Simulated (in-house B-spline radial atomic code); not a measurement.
**Rf³²⁺: excited configurations in jj coupling**

Aim: the energies of several excited configurations of Rf³²⁺ above a reference configuration, each from its own self-consistent run.

Program: in-house B-spline radial atomic code version 1. Level of theory: Dirac-Hartree-Fock, average of configuration, Fermi nucleus, basis-set limit. These are calculated values, not measurements, unless marked.

### Step 1. Starting point

```
element       : rutherfordium (Z = 104)
charge        : +32
electrons     : 72
configuration : 1s2 2s2 2p6 3s2 3p6 3d10 4s2 4p6 4d10 4f14 5s2 5p6 5d-4
Hamiltonian   : Dirac-Coulomb
nucleus       : Fermi, rms radius 5.953 fm
```

In configurations, a minus sign after the shell means j = l − 1/2 and a plus sign j = l + 1/2; the count of electrons follows.

Settings, as recorded:

```ini
Z = 104
electrons = 72.0
configuration = 1s2 2s2 2p6 3s2 3p6 3d10 4s2 4p6 4d10 4f14 5s2 5p6 5d-4
hamiltonian = dirac
method = hf
spin_polarised = False
nucleus = fermi
rms_radius = 5.953235317554127
mass_number = 267
atomic_mass = 267.121787
speed_of_light = 137.035999084
```

This reference run was done before. Its total energy is -38250.440133 hartree, and its levels are (the highest eight at most):

| orbital | occupation | energy (eV) | <r> (bohr) |
| --- | --- | --- | --- |
| 4d3/2 | 4 | -2202.60 | 0.2861 |
| 4d5/2 | 6 | -2112.96 | 0.2973 |
| 4f5/2 | 6 | -1674.44 | 0.2768 |
| 4f7/2 | 8 | -1648.67 | 0.2816 |
| 5s1/2 | 2 | -1433.90 | 0.5049 |
| 5p1/2 | 2 | -1340.63 | 0.5132 |
| 5p3/2 | 4 | -1177.64 | 0.5724 |
| 5d3/2 | 4 | -1037.06 | 0.5921 |

### Step 2. Configuration 1s2 2s2 2p6 3s2 3p6 3d10 4s2 4p6 4d10 4f14 5s2 5p-2 5p+3 5d-2 5d+2 9f-1

Changes to the settings of step 1:

```diff
@@ -2,3 +2,3 @@
 electrons = 72.0
-configuration = 1s2 2s2 2p6 3s2 3p6 3d10 4s2 4p6 4d10 4f14 5s2 5p6 5d-4
+configuration = 1s2 2s2 2p6 3s2 3p6 3d10 4s2 4p6 4d10 4f14 5s2 5p-2 5p+3 5d-2 5d+2 9f-1
 hamiltonian = dirac
```

The program writes no log. Results of the run, from its result record (rounded, main fields):

```text
{
  "status": "converged",
  "iterations": 9,
  "energy [hartree]": {"total": -38213.0213997, "kinetic": 50798.9964856, "nuclear": -99651.087446, "coulomb": 11180.5184879, "exact_exchange": -541.448927126},
  "breit [hartree]": {"gaunt": 66.10686, "retardation": -6.81603, "frequency_dependence": -1.81267},
  "qed [hartree]": {"self_energy": 59.26041, "uehling": -18.24036, "wichmann_kroll": 1.096235},
  "recoil [hartree]": 0.0415434,
  "total_with_corrections [hartree]": -38113.3854147,
  "orbitals [hartree, bohr; first row names the columns]": [
    ["name", "occ", "eps", "<r>"],
    ["1s1/2", 2.0, -5846.4099, 0.011244],
    ["2s1/2", 2.0, -1184.9197, 0.046235],
    ["2p1/2", 2.0, -1148.4725, 0.036678],
    ["2p3/2", 4.0, -883.89857, 0.048649],
    ["3s1/2", 2.0, -341.13807, 0.1212],
    ["3p1/2", 2.0, -324.33773, 0.11297],
    ["3p3/2", 4.0, -260.78689, 0.13418],
    ["3d3/2", 4.0, -235.0884, 0.115],
    ["3d5/2", 6.0, -223.33514, 0.12101],
    ["4s1/2", 2.0, -120.5439, 0.25975],
    ["4p1/2", 2.0, -112.6167, 0.2561],
    ["4p3/2", 4.0, -94.594013, 0.29419],
    ["4d3/2", 4.0, -82.233865, 0.28628],
    ["4d5/2", 6.0, -79.042872, 0.29683],
    ["4f5/2", 6.0, -62.879187, 0.27623],
    ["4f7/2", 8.0, -61.966352, 0.28109],
    ["5s1/2", 2.0, -53.717972, 0.50264],
    ["5p1/2", 2.0, -50.135797, 0.51021],
    ["5p3/2", 3.0, -44.462137, 0.56895],
    ["5d3/2", 2.0, -39.114461, 0.58753],
    ["5d5/2", 2.0, -38.084639, 0.6042],
    ["9f5/2", 1.0, -7.9018108, 2.9593]
  ],
  "sum_r [bohr^k]": {"-1": 958.6085, "1": 20.69006, "2": 16.92214},
  "energy_minus_base [hartree]": 37.4187336,
  "energy_minus_base_with_corrections [hartree]": 37.3457731
}
```

It took 0.94 s on 1 thread, shared host.

energy_minus_base is the energy less that of the reference run.

### Step 3. Run with 1s2 2s2 2p6 3s2 3p6 3d10 4s2 4p6 4d-4 4d+5 4f14 5s2 5p6 5d-2 5d+2 7f+1

Settings, as recorded:

```ini
Z = 104
electrons = 72.0
configuration = 1s2 2s2 2p6 3s2 3p6 3d10 4s2 4p6 4d-4 4d+5 4f14 5s2 5p6 5d-2 5d+2 7f+1
hamiltonian = dirac
method = hf
spin_polarised = False
nucleus = fermi
rms_radius = 5.953235317554127
mass_number = 267
atomic_mass = 267.121787
speed_of_light = 137.035999084
```

From the record:

```text
{
  "status": "converged",
  "iterations": 9,
  "energy [hartree]": {"total": -38184.7312483, "kinetic": 50775.873504, "nuclear": -99560.6710119, "coulomb": 11138.0404933, "exact_exchange": -537.974233635},
  "breit [hartree]": {"gaunt": 66.08156, "retardation": -6.813086, "frequency_dependence": -1.819732},
  "qed [hartree]": {"self_energy": 59.27522, "uehling": -18.24254, "wichmann_kroll": 1.096381},
  "recoil [hartree]": 0.04158359,
  "total_with_corrections [hartree]": -38085.1118638,
  "orbitals [hartree, bohr; first row names the columns]": [
    ["name", "occ", "eps", "<r>"],
    ["1s1/2", 2.0, -5847.3329, 0.011245],
    ["2s1/2", 2.0, -1185.9053, 0.046233],
    ["2p1/2", 2.0, -1149.4684, 0.036678],
    ["2p3/2", 4.0, -884.86636, 0.048645],
    ["3s1/2", 2.0, -341.97031, 0.12117],
    ["3p1/2", 2.0, -325.18433, 0.11294],
    ["3p3/2", 4.0, -261.59776, 0.13411],
    ["3d3/2", 4.0, -235.94826, 0.11495],
    ["3d5/2", 6.0, -224.13361, 0.12108],
    ["4s1/2", 2.0, -121.04337, 0.25925],
    ["4p1/2", 2.0, -113.17166, 0.25559],
    ["4p3/2", 4.0, -94.939625, 0.29313],
    ["4d3/2", 4.0, -82.727637, 0.2853],
    ["4d5/2", 5.0, -79.502489, 0.29555],
    ["4f5/2", 6.0, -63.4025, 0.27482],
    ["4f7/2", 8.0, -62.390861, 0.27957],
    ["5s1/2", 2.0, -53.908848, 0.50093],
    ["5p1/2", 2.0, -50.233081, 0.50799],
    ["5p3/2", 4.0, -44.460465, 0.56678],
    ["5d3/2", 2.0, -39.117255, 0.58429],
    ["5d5/2", 2.0, -38.115197, 0.60109],
    ["7f7/2", 1.0, -13.747261, 1.6309]
  ],
  "sum_r [bohr^k]": {"-1": 957.7392, "1": 19.56704, "2": 10.28722},
  "energy_minus_base [hartree]": 65.708885,
  "energy_minus_base_with_corrections [hartree]": 65.619324
}
```

It took 1.1 s on 1 thread, shared host.

Radial density 4πr²n(r) and radial functions P(r) = rR(r):

| r (bohr) | 4πr²n | 4d5/2 | 5d5/2 | 7f7/2 |
| --- | --- | --- | --- | --- |
| 0.00138 | 65.30 | 0.0001 | 0.0001 | 0.0000 |
| 0.00214 | 99.38 | 0.0005 | 0.0003 | 0.0000 |
| 0.00332 | 138.4 | 0.0018 | 0.0010 | 0.0000 |
| 0.00515 | 169.0 | 0.0060 | 0.0034 | 0.0000 |
| 0.00797 | 173.5 | 0.0194 | 0.0111 | 0.0001 |
| 0.0124 | 154.5 | 0.0604 | 0.0345 | 0.0005 |
| 0.0192 | 158.8 | 0.1710 | 0.0975 | 0.0025 |
| 0.0297 | 201.2 | 0.4266 | 0.2421 | 0.0107 |
| 0.0460 | 189.2 | 0.8748 | 0.4904 | 0.0410 |
| 0.0713 | 174.9 | 1.2796 | 0.6908 | 0.1298 |
| 0.111 | 199.9 | 0.8585 | 0.3744 | 0.3091 |
| 0.171 | 134.3 | -0.7870 | -0.5824 | 0.4459 |
| 0.266 | 144.6 | -2.0731 | -0.8213 | 0.1528 |
| 0.412 | 58.75 | -1.3360 | 0.7269 | -0.5064 |
| 0.638 | 27.32 | -0.2632 | 1.5296 | -0.1318 |
| 0.989 | 2.245 | -0.0107 | 0.5205 | 0.6931 |
| 1.53 | 0.6404 | -0.0001 | 0.0280 | -0.7982 |
| 2.38 | 0.2625 | 0.0000 | 0.0001 | -0.5123 |
| 3.68 | 0.0001965 | 0.0000 | 0.0000 | -0.0140 |
| 5.71 | 5.955e-10 | 0.0000 | 0.0000 | 0.0000 |

On the record's full grid the radial density has clear maxima near r = 0.0064, 0.037, 0.089, 0.21, 1.9 bohr.

### Step 4. 1s2 2s2 2p6 3s2 3p6 3d10 4s2 4p6 4d10 4f-5 4f+8 5s2 5p6 5d-2 5d+2 5g+1

Settings, as recorded:

```ini
Z = 104
electrons = 72.0
configuration = 1s2 2s2 2p6 3s2 3p6 3d10 4s2 4p6 4d10 4f-5 4f+8 5s2 5p6 5d-2 5d+2 5g+1
hamiltonian = dirac
method = hf
spin_polarised = False
nucleus = fermi
rms_radius = 5.953235317554127
mass_number = 267
atomic_mass = 267.121787
speed_of_light = 137.035999084
```

From the record:

```text
{
  "status": "converged",
  "iterations": 9,
  "energy [hartree]": {"total": -38211.534034, "kinetic": 50802.2737201, "nuclear": -99662.6055705, "coulomb": 11188.1316485, "exact_exchange": -539.333832128},
  "breit [hartree]": {"gaunt": 66.1305, "retardation": -6.825745, "frequency_dependence": -1.821683},
  "qed [hartree]": {"self_energy": 59.28123, "uehling": -18.24168, "wichmann_kroll": 1.09633},
  "recoil [hartree]": 0.04158995,
  "total_with_corrections [hartree]": -38111.8734921,
  "orbitals [hartree, bohr; first row names the columns]": [
    ["name", "occ", "eps", "<r>"],
    ["1s1/2", 2.0, -5846.343, 0.011245],
    ["2s1/2", 2.0, -1185.0152, 0.046238],
    ["2p1/2", 2.0, -1148.5205, 0.036681],
    ["2p3/2", 4.0, -884.01344, 0.048652],
    ["3s1/2", 2.0, -341.34888, 0.12118],
    ["3p1/2", 2.0, -324.50326, 0.11295],
    ["3p3/2", 4.0, -261.00028, 0.13413],
    ["3d3/2", 4.0, -235.20559, 0.11494],
    ["3d5/2", 6.0, -223.56244, 0.12098],
    ["4s1/2", 2.0, -120.414, 0.25916],
    ["4p1/2", 2.0, -112.41439, 0.25549],
    ["4p3/2", 4.0, -94.381592, 0.29296],
    ["4d3/2", 4.0, -81.87208, 0.28528],
    ["4d5/2", 6.0, -78.821925, 0.29568],
    ["4f5/2", 5.0, -62.690436, 0.27452],
    ["4f7/2", 8.0, -61.848164, 0.27941],
    ["5s1/2", 2.0, -53.225839, 0.50179],
    ["5p1/2", 2.0, -49.532991, 0.50913],
    ["5p3/2", 4.0, -43.832193, 0.56844],
    ["5d3/2", 2.0, -38.464782, 0.58685],
    ["5d5/2", 2.0, -37.535028, 0.60319],
    ["5g9/2", 1.0, -24.335964, 0.67234]
  ],
  "sum_r [bohr^k]": {"-1": 958.7193, "1": 18.64556, "2": 7.834779},
  "energy_minus_base [hartree]": 38.9060992,
  "energy_minus_base_with_corrections [hartree]": 38.8576957
}
```

It took 1.1 s on 1 thread, shared host.

### Step 5. Configuration 1s2 2s2 2p6 3s2 3p6 3d10 4s2 4p6 4d10 4f-6 4f+7 5s2 5p6 5d-3 5d+1 8d-1

Settings, as recorded:

```ini
Z = 104
electrons = 72.0
configuration = 1s2 2s2 2p6 3s2 3p6 3d10 4s2 4p6 4d10 4f-6 4f+7 5s2 5p6 5d-3 5d+1 8d-1
hamiltonian = dirac
method = hf
spin_polarised = False
nucleus = fermi
rms_radius = 5.953235317554127
mass_number = 267
atomic_mass = 267.121787
speed_of_light = 137.035999084
```

From the record:

```text
{
  "status": "converged",
  "iterations": 9,
  "energy [hartree]": {"total": -38200.5679551, "kinetic": 50796.0567985, "nuclear": -99586.0474543, "coulomb": 11129.1326896, "exact_exchange": -539.709988856},
  "breit [hartree]": {"gaunt": 66.17802, "retardation": -6.82696, "frequency_dependence": -1.820607},
  "qed [hartree]": {"self_energy": 59.27704, "uehling": -18.24176, "wichmann_kroll": 1.096336},
  "recoil [hartree]": 0.04158949,
  "total_with_corrections [hartree]": -38100.8643,
  "orbitals [hartree, bohr; first row names the columns]": [
    ["name", "occ", "eps", "<r>"],
    ["1s1/2", 2.0, -5847.081, 0.011245],
    ["2s1/2", 2.0, -1185.7776, 0.046238],
    ["2p1/2", 2.0, -1149.2978, 0.036682],
    ["2p3/2", 4.0, -884.76242, 0.048653],
    ["3s1/2", 2.0, -342.17319, 0.1212],
    ["3p1/2", 2.0, -325.37973, 0.11297],
    ["3p3/2", 4.0, -261.79536, 0.13413],
    ["3d3/2", 4.0, -236.15589, 0.11499],
    ["3d5/2", 6.0, -224.29606, 0.12097],
    ["4s1/2", 2.0, -121.30628, 0.25918],
    ["4p1/2", 2.0, -113.4207, 0.25545],
    ["4p3/2", 4.0, -95.228773, 0.29297],
    ["4d3/2", 4.0, -82.964774, 0.28508],
    ["4d5/2", 6.0, -79.581262, 0.29576],
    ["4f5/2", 6.0, -63.654158, 0.27449],
    ["4f7/2", 7.0, -62.670255, 0.27929],
    ["5s1/2", 2.0, -54.053557, 0.5007],
    ["5p1/2", 2.0, -50.49521, 0.50807],
    ["5p3/2", 4.0, -44.534928, 0.56655],
    ["5d3/2", 3.0, -39.267719, 0.58394],
    ["5d5/2", 1.0, -38.248871, 0.60046],
    ["8d3/2", 1.0, -11.47393, 2.0833]
  ],
  "sum_r [bohr^k]": {"-1": 957.9831, "1": 20.01089, "2": 12.11815},
  "energy_minus_base [hartree]": 49.8721782,
  "energy_minus_base_with_corrections [hartree]": 49.8668878
}
```

Wall time 1.1 s (1 thread, shared host).

### Step 6. All configurations in order

| net move | configuration | energy above the reference (eV) | with Breit, QED, recoil (eV) | largest <r> (bohr) |
| --- | --- | --- | --- | --- |
| 2×5d3/2, 5p3/2 → 2×5d5/2, 9f5/2 | 1s2 2s2 2p6 3s2 3p6 3d10 4s2 4p6 4d10 4f14 5s2 5p-2 5p+3 5d-2 5d+2 9f-1 | 1018.22 | 1016.23 | 2.96 |
| 4f5/2, 2×5d3/2 → 2×5d5/2, 5g9/2 | 1s2 2s2 2p6 3s2 3p6 3d10 4s2 4p6 4d10 4f-5 4f+8 5s2 5p6 5d-2 5d+2 5g+1 | 1058.69 | 1057.37 | 0.672 |
| 4f7/2, 5d3/2 → 5d5/2, 8d3/2 | 1s2 2s2 2p6 3s2 3p6 3d10 4s2 4p6 4d10 4f-6 4f+7 5s2 5p6 5d-3 5d+1 8d-1 | 1357.09 | 1356.95 | 2.08 |
| 4d5/2, 2×5d3/2 → 2×5d5/2, 7f7/2 | 1s2 2s2 2p6 3s2 3p6 3d10 4s2 4p6 4d-4 4d+5 4f14 5s2 5p6 5d-2 5d+2 7f+1 | 1788.03 | 1785.59 | 1.63 |

The energies run from 1018.22 eV (2×5d3/2, 5p3/2 → 2×5d5/2, 9f5/2) to 1788.03 eV (4d5/2, 2×5d3/2 → 2×5d5/2, 7f7/2). 3 of them lie more than 2 % above the ionisation threshold that Koopmans' theorem gives (1037.06 eV), where such states can decay by emitting an electron. Two partly filled shells share a symmetry and can mix in the average, which may lower the energy, for: 4f7/2, 5d3/2 → 5d5/2, 8d3/2; 4d5/2, 2×5d3/2 → 2×5d5/2, 7f7/2. These are averages over configurations, without correlation, not spectroscopic levels.
